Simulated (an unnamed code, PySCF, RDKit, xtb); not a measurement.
# C2H6FO2Sc: which of the isomers drawn lies lowest?

Which of a sample of isomers of C2H6FO2Sc is the most stable in the gas at 298.15 K, and what are its properties? The sample is small against all isomers, and the most stable one of this formula need not be in it. One structure proposed beforehand is put among the starts (marked given), to see whether the search confirms or beats it.

Plan: many cheap relaxations first (GFN2-xTB), then density-functional screening, relaxation at PBE0-D4/def2-SVP, vibrations (at GFN2-xTB) and a final energy. The numbers are computed, not measured.

1 further run of the same task is left out (set aside as unsound or not needed).

## 1. Candidates

Isomers were drawn by moving bonds and hydrogen atoms under normal valences; this is a sample, not all of them. O–O, O–halogen and N–halogen bonds and N–N–N chains are not drawn. That gives 1 candidate.

| label | SMILES | spin |
| --- | --- | --- |
| c694 | C[O][Sc]([F])[O]C | singlet |

Candidates are built by distance geometry, with a force field where one applies, in up to four conformers (letters a to d). 6 more come from a given structure, shaken or with two atoms exchanged.

## 2. First filter: tight binding

All 10 starts are relaxed the same way. One of them, c694b (drawn by moving bonds, embedded by distance geometry), in full:

Input file start.xyz:

```xyz
12
c694b
C     -3.081904    -0.434131     0.060413
C      1.619479     0.937787     0.330504
F     -0.394925    -2.443567    -1.783583
O     -2.282615    -0.159965     1.140534
O      1.109254     0.838871    -0.955647
Sc    -0.309656    -1.166661    -0.159434
H     -2.916932    -1.429333    -0.345621
H     -4.168583    -0.321304     0.346493
H     -2.817078     0.342627    -0.718318
H      0.997510     1.571551     0.997774
H      2.618100     1.449609     0.275964
H      1.849622    -0.022932     0.852995
```

Command:

```sh
$ xtb start.xyz --gfn 2 --opt
```

The program printed, cut to the lines that bear on the results:

```text
* xtb version 6.7.1
[...]
          :  # basis functions                  36          :
[...]
          :  # electrons                        36          :
[...]
          :  Hamiltonian                  GFN2-xTB          :
[...]
          :  net charge                          0          :
          :  unpaired electrons                  0          :
[...]
   *** convergence criteria satisfied after 82 iterations ***
[...]
   *** GEOMETRY OPTIMIZATION CONVERGED AFTER 35 ITERATIONS ***
[...]
   *** convergence criteria satisfied after 3 iterations ***
[...]
         ::                     SUMMARY                     ::
         :::::::::::::::::::::::::::::::::::::::::::::::::::::
         :: total energy             -21.348235787914 Eh    ::
         :: gradient norm              0.000919510343 Eh/a0 ::
         :: HOMO-LUMO gap              2.620954540463 eV    ::
         ::.................................................::
         :: SCC energy               -21.493678926480 Eh    ::
         :: -> isotropic ES            0.136730259306 Eh    ::
         :: -> anisotropic ES          0.009630427724 Eh    ::
         :: -> anisotropic XC         -0.011573405003 Eh    ::
         :: -> dispersion             -0.005468734701 Eh    ::
         :: repulsion energy           0.145443138566 Eh    ::
         :: add. restraining           0.000000000000 Eh    ::
         :: total charge               0.000000000000 e     ::
         :::::::::::::::::::::::::::::::::::::::::::::::::::::
[...]
        18        2.0000           -0.4026040             -10.9554 (HOMO)
        19                         -0.3062857              -8.3345 (LUMO)
[...]
     #   Z          covCN         q      C6AA      α(0)
     1   6          3.862     0.051    19.688     6.310
     2   6          3.668     0.062    19.784     6.377
     3   9          0.644    -0.450    14.199     4.447
     4   8          1.555    -0.484    22.613     6.416
     5   8          1.556    -0.470    22.315     6.373
     6  21          2.346     0.962   182.366    30.396
     7   1          0.922     0.078     2.004     2.214
     8   1          0.923     0.056     2.245     2.343
     9   1          0.923     0.057     2.239     2.340
    10   1          0.923     0.044     2.395     2.420
    11   1          0.923     0.047     2.361     2.403
    12   1          0.923     0.048     2.351     2.398
[...]
     #   Z sym  total        # sym  WBO       # sym  WBO       # sym  WBO
 ---------------------------------------------------------------------------
     1   6      3.958 --     4      0.999     8      0.963     9      0.963
                             7      0.918
     2   6      3.956 --     5      1.005    11      0.963    12      0.963
                            10      0.960
     3   9      0.942 --     6      0.854
     4   8      2.124 --     1      0.999     6      0.992
     5   8      2.164 --     6      1.024     2      1.005
     6  21      3.165 --     5      1.024     4      0.992     3      0.854
     7   1      0.993 --     1      0.918
     8   1      0.997 --     1      0.963
     9   1      0.997 --     1      0.963
    10   1      0.998 --     2      0.960
    11   1      0.998 --     2      0.963
[...]
molecular dipole:
                 x           y           z       tot (Debye)
 q only:       -0.114       0.624       0.405
   full:        0.102       0.601       0.383       1.831
molecular quadrupole (traceless):
[...]
          | TOTAL ENERGY              -21.348235787914 Eh   |
          | GRADIENT NORM               0.000919510343 Eh/α |
          | HOMO-LUMO GAP               2.620954540463 eV   |
           -------------------------------------------------
[...]
```

## 3. Distinct minima at GFN2-xTB

10 of the 10 relaxations converged; the search merged 4 into others by its test of bonds and energy. 6 distinct structures remain:

```csv
label,start,SMILES after,spin,energy (kcal/mol)
c763,altered,C[O][Sc]([F])[O]C,singlet,0.0
c694c,drawn,C[O][Sc]([F])[O]C,singlet,0.3
c694d,drawn,C[O][Sc]([F])[O]C,singlet,0.3
c658,altered,C[O][Sc]([F])[O]C,triplet,80.8
c823,altered,[CH3][O][Sc]([O])[F][CH3] ‡,singlet,91.2
c527,altered,[H][H][Sc]1([F])([O][CH3])[C][OH]1 ‡,singlet,98.7
```

‡ marks the bonded skeleton alone, with all bonds drawn single: no Lewis structure was assigned that passes a check against the bond lengths.

GFN2-xTB has no spin polarisation, so it can't rank spin states and is rough for open shells.

## 4. Single points on the low minima

A choice of the minima (the low ones first, few conformers of a pattern, up to a cap) and the lowest that fell apart get a single point at r2SCAN-D4/def2-SVP on the tight-binding geometry, and one at HF/STO-3G for comparison. Some singlets are also tried as triplets at the same geometry (label ending in t). Within 30 kcal/mol but not screened, among others: c694d. The first, c763:

Input file input.yaml:

```yaml
crystal:
  periodic: [false, false, false]
  atoms:
    - symbol: C
      position_ang: [-2.467755, 1.599912, 0.338582]
    - symbol: C
      position_ang: [2.622010, -0.988334, -0.807689]
    - symbol: F
      position_ang: [0.147603, -1.963841, 1.182037]
    - symbol: O
      position_ang: [-1.458770, 0.629271, 0.399442]
    - symbol: O
      position_ang: [1.473011, -0.176023, -0.697357]
    - symbol: Sc
      position_ang: [-0.013157, -0.426715, 0.286143]
    - symbol: H
      position_ang: [-2.746586, 1.914550, 1.354550]
    - symbol: H
      position_ang: [-3.357706, 1.187907, -0.158680]
    - symbol: H
      position_ang: [-2.121982, 2.479545, -0.224160]
    - symbol: H
      position_ang: [2.763032, -1.279723, -1.859023]
    - symbol: H
      position_ang: [3.505188, -0.418543, -0.481972]
    - symbol: H
      position_ang: [2.526830, -1.898292, -0.186674]
basis:
  gaussian:
    orbitals: def2-SVP
hamiltonian:
  xc: r2scan
  dispersion: d4
scf:
  lower_state_search: off
output: {orbitals: {seedname: orbitals}}
```

Command:

```sh
$ dft run input.yaml --threads 2 --pin off --max-ram 6090MiB --events-out events.jsonl --progress --plain --runs-dir runs
```

The program printed, cut to the lines that bear on the results:

```text
Warning: RAYON_NUM_THREADS=2 ignored (pool sized by the plan → 2); use --threads N
Functional definition: r2SCAN
  name "r2SCAN"
[...]
1480 factors; their error is unknown
[...]
mean field -29672.83553199 eV, -1090.4565928302 hartree, gradient 8.7e-6 eV, S^2 0.000000; 0 other end points of the search recorded, 0 dependent functions left out
reference -29672.83556941 eV, -1090.4565942056 hartree; 32, 32 occupied and 99, 99 virtual orbitals, 1480 factors
Total energy: -29672.88708471 eV, -1090.4584873579 hartree
Checks for a lower state left out: stability, starts, cluster_reference, orbital_swaps, neighbouring_geometries, increment
```

Wall time 3.3 s (2 threads of Arm Neoverse V2, shared host); peak memory 0.17 GiB.

Relative energies in kcal/mol, each column from its lowest structure that stays in one piece:

| label | SMILES | spin | GFN2-xTB | HF/STO-3G | r2SCAN-D4/def2-SVP |
| --- | --- | --- | --- | --- | --- |
| c694c | C[O][Sc]([F])[O]C | singlet | 0.3 | 0.0 | 0.0 |
| c763 | C[O][Sc]([F])[O]C | singlet | 0.0 | 16.5 | 3.7 |
| c823 | [CH3][O][Sc]([O])[F][CH3] ‡ | singlet | 91.2 | 125.9 | 74.6 |
| c658 | C[O][Sc]([F])[O]C | triplet | 80.8 | 104.7 | 91.2 |
| c694ct | C[O][Sc]([F])[O]C | triplet | – | – | 108.8 |
| c823t | [CH3][O][Sc]([O])[F][CH3] ‡ | triplet | – | – | 149.8 |

‡ marks the bonded skeleton alone, with all bonds drawn single: no Lewis structure was assigned that passes a check against the bond lengths.

Measured from c694c, GFN2-xTB misplaces c823 by 16 kcal/mol against r2SCAN-D4/def2-SVP, so minima dropped on its energies alone could hide the lowest isomer.

## 5. Third filter: density-functional geometries

3 candidates are relaxed at PBE0-D4/def2-SVP (chosen among the lowest in one piece). The first, c763:

Input file input.yaml:

```yaml
basis:
  gaussian:
    orbitals: def2-SVP
crystal:
  periodic: [false, false, false]
  atoms:
    - {symbol: C, position_ang: [-2.467755, 1.599912, 0.338582]}
    - {symbol: C, position_ang: [2.622010, -0.988334, -0.807689]}
    - {symbol: F, position_ang: [0.147603, -1.963841, 1.182037]}
    - {symbol: O, position_ang: [-1.458770, 0.629271, 0.399442]}
    - {symbol: O, position_ang: [1.473011, -0.176023, -0.697357]}
    - {symbol: Sc, position_ang: [-0.013157, -0.426715, 0.286143]}
    - {symbol: H, position_ang: [-2.746586, 1.914550, 1.354550]}
    - {symbol: H, position_ang: [-3.357706, 1.187907, -0.158680]}
    - {symbol: H, position_ang: [-2.121982, 2.479545, -0.224160]}
    - {symbol: H, position_ang: [2.763032, -1.279723, -1.859023]}
    - {symbol: H, position_ang: [3.505188, -0.418543, -0.481972]}
    - {symbol: H, position_ang: [2.526830, -1.898292, -0.186674]}
hamiltonian:
  xc: pbe0
  dispersion: d4
scf:
  lower_state_search: "off"
relax:
  f_tol: 0.006
```

Command:

```sh
$ dft run input.yaml --threads 2 --pin off --max-ram 6090MiB --events-out events.jsonl --progress --plain --runs-dir runs
```

The program printed, cut to the lines that bear on the results:

```text
Warning: RAYON_NUM_THREADS=2 ignored (pool sized by the plan → 2); use --threads N
[...]
Functional definition: PBE0
  name "PBE0"
[...]
1466 factors; integrals over basis functions are off by at most 3.2e-4 eV
[...]
mean field -29663.35914790 eV, -1090.1083421384 hartree, gradient 3.3e-6 eV, S^2 0.000000; 0 other end points of the search recorded, 0 dependent functions left out
[...]
reference -29663.35921777 eV, -1090.1083447059 hartree; 32, 32 occupied and 99, 99 virtual orbitals, 1466 factors
relax step   1: F+E_penalty+E_count = -29663.52871291 eV  Δ(F+E_penalty+E_count) = +0.000e0 eV  max|allowed force component| = 2.191e0 eV/Å  Δτ_max = 0.0000 Å  (18 SCF iters, accepted)
[...]
relax step   4: F+E_penalty+E_count = -29663.85935649 eV  Δ(F+E_penalty+E_count) = -2.669e-2 eV  max|allowed force component| = 2.734e-1 eV/Å  Δτ_max = 0.1380 Å  (20 SCF iters, accepted)
[...]
Atom 3 at    -1.420244     0.557113     0.422899 Å, force    -0.000861     0.001299    -0.000340 eV/Å
Atom 4 at     1.426441    -0.842496    -0.244248 Å, force    -0.000574    -0.000693     0.000633 eV/Å
Atom 5 at    -0.207271    -0.830500     0.634359 Å, force     0.000778    -0.000733     0.000198 eV/Å
Atom 6 at    -2.592440     2.064080     1.196805 Å, force     0.000276    -0.000192    -0.000793 eV/Å
Atom 7 at    -3.210720     1.291343    -0.281379 Å, force     0.000372     0.000397     0.000385 eV/Å
Atom 8 at    -1.831405     2.416177    -0.377031 Å, force    -0.000593    -0.001381     0.000794 eV/Å
Atom 9 at     2.506779    -0.824002    -1.998923 Å, force     0.000264    -0.001138     0.000754 eV/Å
Atom 10 at     3.249203     0.037457    -0.631101 Å, force     0.000118    -0.001286     0.000603 eV/Å
Atom 11 at     3.235196    -1.745146    -0.657497 Å, force    -0.000238     0.001114    -0.000535 eV/Å
Dipole moment:     0.107887     0.340391    -0.273703 e Å
Checks for a lower state left out: stability, starts, cluster_reference, orbital_swaps, neighbouring_geometries, increment
```

Run time: 48 s. Hardware: 2 threads of Arm Neoverse V2, shared host; peak memory 0.3 GiB.

Energy change by step (eV): 0.0000, -0.2540, -0.3040, -0.3306, -0.3589, -0.4081, -0.4126, -0.4199, -0.4220, -0.4228, -0.4231, -0.4232, -0.4233.

After the run. Bond lengths: C1–O4 1.378 Å, C2–O5 1.378 Å, F3–Sc6 1.841 Å, O4–Sc6 1.855 Å, O5–Sc6 1.855 Å, C1–H7 1.107 Å, C1–H8 1.106 Å, C1–H9 1.107 Å, C2–H10 1.107 Å, C2–H11 1.107 Å, C2–H12 1.107 Å. Some angles: C1–O4–Sc6 177.8°, C2–O5–Sc6 179.7°, F3–Sc6–O4 119.1°, F3–Sc6–O5 119.1°, O4–Sc6–O5 121.8°, O4–C1–H7 111.5°, O4–C1–H8 111.5°, O4–C1–H9 111.9°, O5–C2–H10 111.6°, O5–C2–H11 111.6°.

## 6. The relaxed candidates

| label | spin | r2SCAN-D4/def2-SVP (kcal/mol) | PBE0-D4/def2-SVP, relaxed (kcal/mol) | time | note |
| --- | --- | --- | --- | --- | --- |
| c694c | singlet | 0.0 | 0.0 | 29 s | same minimum as c763 |
| c763 | singlet | 3.7 | 0.0 | 48 s |  |
| c823 | singlet | 74.6 | 71.4 | 1.8 min |  |

c694c: Bond lengths: C1–O4 1.378 Å, C2–O5 1.378 Å, F3–Sc6 1.841 Å, O4–Sc6 1.855 Å, O5–Sc6 1.855 Å, C1–H7 1.107 Å, C1–H8 1.107 Å, C1–H9 1.107 Å, C2–H10 1.107 Å, C2–H11 1.107 Å, C2–H12 1.107 Å. Some angles: C1–O4–Sc6 178.3°, C2–O5–Sc6 179.1°, F3–Sc6–O4 119.1°, F3–Sc6–O5 119.1°, O4–Sc6–O5 121.8°, O4–C1–H7 111.6°, O4–C1–H8 111.5°, O4–C1–H9 111.9°, O5–C2–H10 111.7°, O5–C2–H11 111.7°.

c763: Bond lengths: C1–O4 1.378 Å, C2–O5 1.378 Å, F3–Sc6 1.841 Å, O4–Sc6 1.855 Å, O5–Sc6 1.855 Å, C1–H7 1.107 Å, C1–H8 1.106 Å, C1–H9 1.107 Å, C2–H10 1.107 Å, C2–H11 1.107 Å, C2–H12 1.107 Å. Some angles: C1–O4–Sc6 177.8°, C2–O5–Sc6 179.7°, F3–Sc6–O4 119.1°, F3–Sc6–O5 119.1°, O4–Sc6–O5 121.8°, O4–C1–H7 111.5°, O4–C1–H8 111.5°, O4–C1–H9 111.9°, O5–C2–H10 111.6°, O5–C2–H11 111.6°.

c823: Bond lengths: C1–F3 1.425 Å, C2–O5 1.374 Å, F3–Sc6 2.235 Å, O4–Sc6 1.691 Å, O5–Sc6 1.907 Å, C1–H7 1.102 Å, C1–H8 1.097 Å, C1–H9 1.097 Å, C2–H10 1.110 Å, C2–H11 1.110 Å, C2–H12 1.110 Å. Some angles: C1–F3–Sc6 116.3°, C2–O5–Sc6 155.9°, F3–Sc6–O4 94.4°, F3–Sc6–O5 128.4°, O4–Sc6–O5 123.1°, F3–C1–H7 105.4°, F3–C1–H8 106.8°, F3–C1–H9 106.9°, O5–C2–H10 112.0°, O5–C2–H11 112.1°.

## 7. Are they minima? Harmonic frequencies

The lowest few go on as finalists. In this search the thermal terms come from GFN2-xTB at its own nearest minimum. The first, c763:

Input file start.xyz:

```xyz
12
c763
C     -2.285934     1.613003     0.234011
C      2.638693    -0.845278    -0.900451
F     -0.636580    -2.232038     1.747754
O     -1.420244     0.557113     0.422899
O      1.426441    -0.842496    -0.244248
Sc    -0.207271    -0.830500     0.634359
H     -2.592440     2.064080     1.196805
H     -3.210720     1.291343    -0.281379
H     -1.831405     2.416177    -0.377031
H      2.506779    -0.824002    -1.998923
H      3.249203     0.037457    -0.631101
H      3.235196    -1.745146    -0.657497
```

Command:

```sh
$ xtb start.xyz --gfn 2 --ohess tight
```

The program printed, cut to the lines that bear on the results:

```text
* xtb version 6.7.1
[...]
          :  # basis functions                  36          :
[...]
          :  # electrons                        36          :
[...]
          :  Hamiltonian                  GFN2-xTB          :
[...]
          :  net charge                          0          :
          :  unpaired electrons                  0          :
[...]
   *** convergence criteria satisfied after 18 iterations ***
[...]
   *** GEOMETRY OPTIMIZATION CONVERGED AFTER 13 ITERATIONS ***
[...]
   *** convergence criteria satisfied after 3 iterations ***
[...]
         ::                     SUMMARY                     ::
         :::::::::::::::::::::::::::::::::::::::::::::::::::::
         :: total energy             -21.347805949425 Eh    ::
         :: gradient norm              0.000042836840 Eh/a0 ::
         :: HOMO-LUMO gap              2.667756720068 eV    ::
         ::.................................................::
         :: SCC energy               -21.496333630418 Eh    ::
         :: -> isotropic ES            0.136607995519 Eh    ::
         :: -> anisotropic ES          0.010544767316 Eh    ::
         :: -> anisotropic XC         -0.007646664551 Eh    ::
         :: -> dispersion             -0.005450265800 Eh    ::
         :: repulsion energy           0.148527680993 Eh    ::
         :: add. restraining           0.000000000000 Eh    ::
         :: total charge               0.000000000000 e     ::
         :::::::::::::::::::::::::::::::::::::::::::::::::::::
[...]
        18        2.0000           -0.4060922             -11.0503 (HOMO)
        19                         -0.3080538              -8.3826 (LUMO)
[...]
molecular dipole:
                 x           y           z       tot (Debye)
 q only:        0.304       0.980      -0.773
   full:        0.300       0.963      -0.762       3.213
molecular quadrupole (traceless):
[...]
          | TOTAL ENERGY              -21.347805949426 Eh   |
          | TOTAL ENTHALPY            -21.256611039718 Eh   |
          | TOTAL FREE ENERGY         -21.305462239287 Eh   |
          | GRADIENT NORM               0.000042815501 Eh/α |
[...]
```

## 8. Thermal terms of the finalists

As xtb prints them, at 298.15 K, with its own treatment of low modes:

```csv
label,SMILES,spin,lowest mode (cm⁻¹),zero-point (kcal/mol),G − E (kcal/mol)
c763,[CH3][O][Sc]([F])[O][CH3] ‡,singlet,15,50.0,26.6
c823,[CH3][O][Sc]([O])[F][CH3] ‡,singlet,32,49.6,26.9
```

‡ marks the bonded skeleton alone, with all bonds drawn single: no Lewis structure was assigned that passes a check against the bond lengths.

## 9. Energies at the top level

Each finalist gets a single point at CCSD(T)/def2-SVP + MP2/def2-TZVPP - MP2/def2-SVP.

c763, CCSD(T)/def2-SVP:

Input file input.yaml:

```yaml
crystal:
  periodic: [false, false, false]
  atoms:
    - {symbol: C, position_ang: [-2.285934, 1.613003, 0.234011]}
    - {symbol: C, position_ang: [2.638693, -0.845278, -0.900451]}
    - {symbol: F, position_ang: [-0.636580, -2.232038, 1.747754]}
    - {symbol: O, position_ang: [-1.420244, 0.557113, 0.422899]}
    - {symbol: O, position_ang: [1.426441, -0.842496, -0.244248]}
    - {symbol: Sc, position_ang: [-0.207271, -0.830500, 0.634359]}
    - {symbol: H, position_ang: [-2.592440, 2.064080, 1.196805]}
    - {symbol: H, position_ang: [-3.210720, 1.291343, -0.281379]}
    - {symbol: H, position_ang: [-1.831405, 2.416177, -0.377031]}
    - {symbol: H, position_ang: [2.506779, -0.824002, -1.998923]}
    - {symbol: H, position_ang: [3.249203, 0.037457, -0.631101]}
    - {symbol: H, position_ang: [3.235196, -1.745146, -0.657497]}
basis:
  gaussian: {orbitals: def2-SVP}
correlation: {method: ccsd_t, frozen_orbitals: {H: 0, O: 1, Sc: 5, F: 1, C: 1}}
```

Command:

```sh
$ dft run input.yaml --threads 2 --pin off --max-ram 6090MiB --events-out events.jsonl --progress --plain --runs-dir runs
```

The program printed, cut to the lines that bear on the results:

```text
Warning: RAYON_NUM_THREADS=2 ignored (pool sized by the plan → 2); use --threads N
Functional definition: HF
  name "HF"
[...]
1336 factors; integrals over basis functions are off by at most 1.6e-3 eV
[...]
mean field -29606.24714231 eV, -1088.0095146446 hartree, gradient 2.3e-6 eV, S^2 0.000000; 0 other end points of the search recorded, 0 dependent functions left out
10 core orbitals not correlated: weight in the atoms' cores, before any rotation towards them, 1.000 or more for the frozen orbitals, at most 0.000 for the correlated occupied ones
reference -29606.24714231 eV, -1088.0095146446 hartree; 22, 22 occupied and 99, 99 virtual orbitals, 1336 factors
second order -28.89858887 eV of doubles, -0.00000000 eV of singles
cycle   1  -29.24686614 eV  change   -3.5e-1 eV  update   1.5e-1
[...]
cycle   9  -30.18890353 eV  change   -2.4e-5 eV  update   4.3e-5
perturbative correction -0.75640534 eV, -0.0277973835 hartree
Total energy: -29637.19245118 eV, -1089.1467337703 hartree
```

Wall time 44 s (2 threads of Arm Neoverse V2, shared host); peak memory 0.99 GiB.

[end of part 1 of 2]
